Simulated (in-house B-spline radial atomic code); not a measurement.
# Tm²²⁺: excited configurations

Aim: the energies of several excited configurations of Tm²²⁺ above a reference configuration, each from its own self-consistent run.

The numbers are computed with in-house B-spline radial atomic code version 1 (Dirac-Hartree-Fock, average of configuration, Fermi nucleus, basis-set limit), except any that are marked as measured or tabulated.

### 1 The system

```
element       : thulium (Z = 69)
charge        : +22
electrons     : 47
configuration : [Kr] 4d10 4f1
Hamiltonian   : Dirac-Coulomb
nucleus       : Fermi, rms radius 5.226 fm
```

Outer shells as boxes (Hund's rule):

[Kr] 4d10 4f1
```
[Kr] core
4d [↑↓][↑↓][↑↓][↑↓][↑↓]
4f [↑ ][  ][  ][  ][  ][  ][  ]
```

The boxes draw the filling by Hund's rule, which heavy ions in jj coupling don't follow; these runs average over all states of the configuration.

The run's settings:

```ini
Z = 69
electrons = 47.0
configuration = [Kr] 4d10 4f1
hamiltonian = dirac
method = hf
spin_polarised = False
nucleus = fermi
rms_radius = 5.2256
mass_number = 169
atomic_mass = 168.934218956
speed_of_light = 137.035999084
```

The reference is known from an earlier run: -13385.627814 hartree in all. Up to eight levels, counted from the top:

```
orbital  occupation  energy (eV)  <r> (bohr)
  3d5/2           6     -2156.84      0.2006
  4s1/2           2     -1098.59      0.4768
  4p1/2           2     -1005.84      0.4803
  4p3/2           4      -950.97      0.5038
  4d3/2           4      -795.13      0.5089
  4d5/2           6      -784.24      0.5165
  4f5/2    0.428571      -610.42      0.5077
  4f7/2    0.571429      -608.19      0.5108
```

### 2 Configuration [Kr] 4d10 8p1

Settings: those of step 1 with these lines changed.

```diff
@@ -2,3 +2,3 @@
 electrons = 47.0
-configuration = [Kr] 4d10 4f1
+configuration = [Kr] 4d10 8p1
 hamiltonian = dirac
```

The program writes no log. Results of the run, from its result record (rounded, main fields):

```text
status: converged
iterations: 8
energy [hartree]: {"total": -13368.862123, "kinetic": 14820.7212732, "nuclear": -31927.5760318, "coulomb": 3993.70913557, "exact_exchange": -255.716499974}
breit [hartree]: {"gaunt": 15.04376, "retardation": -1.587148, "frequency_dependence": -0.2335722}
qed [hartree]: {"self_energy": 10.73827, "uehling": -1.868349, "wichmann_kroll": 0.06659795}
recoil [hartree]: 0.02775631
total_with_corrections [hartree]: -13346.6748113
orbitals [hartree, bohr; first row names the columns]:
  - ["name", "occ", "eps", "<r>"]
  - ["1s1/2", 2.0, -2220.8085, 0.020009]
  - ["2s1/2", 2.0, -400.43933, 0.084273]
  - ["2p1/2", 2.0, -381.95496, 0.070197]
  - ["2p3/2", 4.0, -345.88853, 0.07755]
  - ["3s1/2", 2.0, -111.92818, 0.21942]
  - ["3p1/2", 2.0, -103.82467, 0.2095]
  - ["3p3/2", 4.0, -96.038173, 0.2229]
  - ["3d3/2", 4.0, -82.419786, 0.19633]
  - ["3d5/2", 6.0, -80.745535, 0.20047]
  - ["4s1/2", 2.0, -41.605038, 0.47426]
  - ["4p1/2", 2.0, -38.184808, 0.47728]
  - ["4p3/2", 4.0, -36.137213, 0.50033]
  - ["4d3/2", 4.0, -30.386949, 0.50417]
  - ["4d5/2", 6.0, -29.97817, 0.51154]
  - ["8p1/2", 0.33333, -5.6257207, 3.0373]
  - ["8p3/2", 0.66667, -5.5175165, 3.0975]
sum_r [bohr^k]: {"-1": 462.7373, "1": 16.46446, "2": 16.62618}
energy_minus_base [hartree]: 16.7656905
energy_minus_base_with_corrections [hartree]: 16.772696
```

It took 0.71 s on 1 thread, shared host.

energy_minus_base is the energy less that of the reference run.

### 3 [Kr] 4d10 7p1

Settings: those of step 2 with these lines changed.

```diff
@@ -2,3 +2,3 @@
 electrons = 47.0
-configuration = [Kr] 4d10 8p1
+configuration = [Kr] 4d10 7p1
 hamiltonian = dirac
```

Result record:

```text
status: converged
iterations: 8
energy [hartree]: {"total": -13370.9213311, "kinetic": 14822.8624973, "nuclear": -31938.1982336, "coulomb": 4000.16007636, "exact_exchange": -255.745671211}
breit [hartree]: {"gaunt": 15.04541, "retardation": -1.58743, "frequency_dependence": -0.2336158}
qed [hartree]: {"self_energy": 10.73833, "uehling": -1.868346, "wichmann_kroll": 0.06659788}
recoil [hartree]: 0.02775991
total_with_corrections [hartree]: -13348.7326286
orbitals [hartree, bohr; first row names the columns]:
  - ["name", "occ", "eps", "<r>"]
  - ["1s1/2", 2.0, -2220.6559, 0.020009]
  - ["2s1/2", 2.0, -400.29213, 0.084273]
  - ["2p1/2", 2.0, -381.80705, 0.070197]
  - ["2p3/2", 4.0, -345.7411, 0.077551]
  - ["3s1/2", 2.0, -111.78669, 0.21942]
  - ["3p1/2", 2.0, -103.68309, 0.20951]
  - ["3p3/2", 4.0, -95.897038, 0.2229]
  - ["3d3/2", 4.0, -82.27733, 0.19634]
  - ["3d5/2", 6.0, -80.60322, 0.20048]
  - ["4s1/2", 2.0, -41.472023, 0.47431]
  - ["4p1/2", 2.0, -38.052138, 0.47734]
  - ["4p3/2", 4.0, -36.005276, 0.5004]
  - ["4d3/2", 4.0, -30.254492, 0.5043]
  - ["4d5/2", 6.0, -29.845939, 0.51166]
  - ["7p1/2", 0.33333, -7.7290807, 2.2055]
  - ["7p3/2", 0.66667, -7.5548962, 2.2571]
sum_r [bohr^k]: {"-1": 462.8912, "1": 15.62883, "2": 11.66734}
energy_minus_base [hartree]: 14.7064824
energy_minus_base_with_corrections [hartree]: 14.7148787
```

Wall time 0.61 s (1 thread, shared host).

### 4 Run with [Kr] 4d10 5f1

Settings: those of step 3 with these lines changed.

```diff
@@ -2,3 +2,3 @@
 electrons = 47.0
-configuration = [Kr] 4d10 7p1
+configuration = [Kr] 4d10 5f1
 hamiltonian = dirac
```

Result record:

```text
status: converged
iterations: 8
energy [hartree]: {"total": -13376.1071748, "kinetic": 14827.693115, "nuclear": -31970.8485119, "coulomb": 4022.87504117, "exact_exchange": -255.826819108}
breit [hartree]: {"gaunt": 15.04089, "retardation": -1.586882, "frequency_dependence": -0.2334497}
qed [hartree]: {"self_energy": 10.73773, "uehling": -1.868304, "wichmann_kroll": 0.06659622}
recoil [hartree]: 0.02775977
total_with_corrections [hartree]: -13353.9228385
orbitals [hartree, bohr; first row names the columns]:
  - ["name", "occ", "eps", "<r>"]
  - ["1s1/2", 2.0, -2220.1755, 0.020009]
  - ["2s1/2", 2.0, -399.78351, 0.084271]
  - ["2p1/2", 2.0, -381.30318, 0.070195]
  - ["2p3/2", 4.0, -345.23433, 0.077548]
  - ["3s1/2", 2.0, -111.26442, 0.21944]
  - ["3p1/2", 2.0, -103.16087, 0.20953]
  - ["3p3/2", 4.0, -95.376471, 0.22294]
  - ["3d3/2", 4.0, -81.757951, 0.19637]
  - ["3d5/2", 6.0, -80.083937, 0.20052]
  - ["4s1/2", 2.0, -41.0056, 0.47478]
  - ["4p1/2", 2.0, -37.586534, 0.47791]
  - ["4p3/2", 4.0, -35.545394, 0.50106]
  - ["4d3/2", 4.0, -29.79786, 0.5052]
  - ["4d5/2", 6.0, -29.390893, 0.51261]
  - ["5f5/2", 0.42857, -12.818466, 1.0884]
  - ["5f7/2", 0.57143, -12.790731, 1.0912]
sum_r [bohr^k]: {"-1": 463.3644, "1": 14.49348, "2": 7.443133}
energy_minus_base [hartree]: 9.5206387
energy_minus_base_with_corrections [hartree]: 9.52466881
```

Run time: 0.61 s. Hardware: 1 thread, shared host.

### 5 [Kr] 4d10 5g1

Settings: those of step 4 with these lines changed.

```diff
@@ -2,3 +2,3 @@
 electrons = 47.0
-configuration = [Kr] 4d10 5f1
+configuration = [Kr] 4d10 5g1
 hamiltonian = dirac
```

Result record:

```text
status: converged
iterations: 8
energy [hartree]: {"total": -13374.2181659, "kinetic": 14825.9057728, "nuclear": -31963.370911, "coulomb": 4019.0133712, "exact_exchange": -255.766399006}
breit [hartree]: {"gaunt": 15.04026, "retardation": -1.586585, "frequency_dependence": -0.2334864}
qed [hartree]: {"self_energy": 10.73808, "uehling": -1.868346, "wichmann_kroll": 0.06659774}
recoil [hartree]: 0.02778192
total_with_corrections [hartree]: -13352.0338661
orbitals [hartree, bohr; first row names the columns]:
  - ["name", "occ", "eps", "<r>"]
  - ["1s1/2", 2.0, -2220.2869, 0.020009]
  - ["2s1/2", 2.0, -399.90508, 0.084272]
  - ["2p1/2", 2.0, -381.42274, 0.070196]
  - ["2p3/2", 4.0, -345.35498, 0.077549]
  - ["3s1/2", 2.0, -111.37628, 0.2194]
  - ["3p1/2", 2.0, -103.27351, 0.20949]
  - ["3p3/2", 4.0, -95.485618, 0.22288]
  - ["3d3/2", 4.0, -81.870843, 0.19631]
  - ["3d5/2", 6.0, -80.196109, 0.20045]
  - ["4s1/2", 2.0, -41.042885, 0.47441]
  - ["4p1/2", 2.0, -37.623607, 0.47749]
  - ["4p3/2", 4.0, -35.577722, 0.50062]
  - ["4d3/2", 4.0, -29.83144, 0.50462]
  - ["4d5/2", 6.0, -29.423252, 0.51202]
  - ["5g7/2", 0.44444, -10.911605, 1.1136]
  - ["5g9/2", 0.55556, -10.909814, 1.1142]
sum_r [bohr^k]: {"-1": 463.256, "1": 14.50722, "2": 7.452266}
energy_minus_base [hartree]: 11.4096476
energy_minus_base_with_corrections [hartree]: 11.4136412
```

Run time: 0.72 s. Hardware: 1 thread, shared host.

Radial density 4πr²n(r) and radial functions P(r) = rR(r):

```
r (bohr)      4πr²n    4d5/2   5g9/2
 0.00179      14.11   0.0000  0.0000
 0.00268      25.07   0.0002  0.0000
 0.00402      42.00   0.0005  0.0000
 0.00602      64.12   0.0016  0.0000
 0.00903      85.89   0.0050  0.0000
  0.0135      96.02   0.0149  0.0000
  0.0203      89.42   0.0429  0.0000
  0.0304      86.34   0.1137  0.0000
  0.0455      110.5   0.2700  0.0001
  0.0682      123.0   0.5482  0.0007
   0.102      98.07   0.8660  0.0034
   0.153      109.6   0.8776  0.0159
   0.230      81.77   0.1165  0.0632
   0.344      43.33  -1.1212  0.2032
   0.516      46.83  -1.5624  0.5129
   0.773      11.48  -0.8253  0.9349
    1.16      1.329  -0.1489  1.0275
    1.74     0.2326  -0.0060  0.4820
    2.60   0.003759   0.0000  0.0613
    3.90  1.050e-06   0.0000  0.0010
```

On the record's full grid the radial density has clear maxima near r = 0.013, 0.068, 0.15, 0.42 bohr.

### 6 [Kr] 4d9 4f1 8d1

Settings: those of step 5 with these lines changed.

```diff
@@ -2,3 +2,3 @@
 electrons = 47.0
-configuration = [Kr] 4d10 5g1
+configuration = [Kr] 4d9 4f1 8d1
 hamiltonian = dirac
```

Result record:

```text
status: converged
iterations: 9
energy [hartree]: {"total": -13361.8204877, "kinetic": 14813.1702984, "nuclear": -31910.9097219, "coulomb": 3989.53365377, "exact_exchange": -253.614717945}
breit [hartree]: {"gaunt": 15.02294, "retardation": -1.584334, "frequency_dependence": -0.2334893}
qed [hartree]: {"self_energy": 10.73832, "uehling": -1.868433, "wichmann_kroll": 0.06660081}
recoil [hartree]: 0.02773545
total_with_corrections [hartree]: -13339.6511494
orbitals [hartree, bohr; first row names the columns]:
  - ["name", "occ", "eps", "<r>"]
  - ["1s1/2", 2.0, -2221.0519, 0.020009]
  - ["2s1/2", 2.0, -400.60914, 0.08426]
  - ["2p1/2", 2.0, -382.14299, 0.070184]
  - ["2p3/2", 4.0, -346.06541, 0.077535]
  - ["3s1/2", 2.0, -111.92962, 0.21935]
  - ["3p1/2", 2.0, -103.83632, 0.20943]
  - ["3p3/2", 4.0, -96.042678, 0.22282]
  - ["3d3/2", 4.0, -82.444296, 0.19654]
  - ["3d5/2", 6.0, -80.76671, 0.2007]
  - ["4s1/2", 2.0, -41.565374, 0.47443]
  - ["4p1/2", 2.0, -38.131546, 0.4775]
  - ["4p3/2", 4.0, -36.087692, 0.50061]
  - ["4d3/2", 3.6, -30.414967, 0.504]
  - ["4d5/2", 5.4, -30.00755, 0.51133]
  - ["4f5/2", 0.42857, -23.614701, 0.49962]
  - ["4f7/2", 0.57143, -23.529968, 0.50259]
  - ["8d3/2", 0.4, -5.1206759, 3.2539]
  - ["8d5/2", 0.6, -5.0968579, 3.2696]
sum_r [bohr^k]: {"-1": 462.4957, "1": 16.64482, "2": 17.98088}
energy_minus_base [hartree]: 23.8073258
energy_minus_base_with_corrections [hartree]: 23.7963579
```

Wall time 1 s (1 thread, shared host).

### 7 The excitation energies

| net move | configuration | energy above the reference (eV) | with Breit, QED, recoil (eV) | largest <r> (bohr) |
| --- | --- | --- | --- | --- |
| 4f → 5f | [Kr] 4d10 5f1 | 259.07 | 259.18 | 1.09 |
| 4f → 5g | [Kr] 4d10 5g1 | 310.47 | 310.58 | 1.11 |
| 4f → 7p | [Kr] 4d10 7p1 | 400.18 | 400.41 | 2.26 |
| 4f → 8p | [Kr] 4d10 8p1 | 456.22 | 456.41 | 3.10 |
| 4d → 8d | [Kr] 4d9 4f1 8d1 | 647.83 | 647.53 | 3.27 |

Quantum defects of the promoted electron, δ = n − ζ/√(−2ε) with ζ = 23 and ε its orbital energy in hartree:

| promotion | δ |
| --- | --- |
| 4f → 5f | 0.455 |
| 4f → 5g | 0.076 |
| 4f → 7p | 1.106 |
| 4f → 8p | 1.099 |
| 4d → 8d | 0.803 |

What this shows: At the bottom stands 4f → 5f (259.07 eV), at the top 4d → 8d (647.83 eV). Koopmans' estimate of the ionisation threshold is 608.19 eV; 1 configuration exceeds it by over 2 % and could autoionise. Two partly filled shells share a symmetry and can mix in the average, which may lower the energy, for: 4d → 8d. These are averages over configurations, without correlation, not spectroscopic levels.
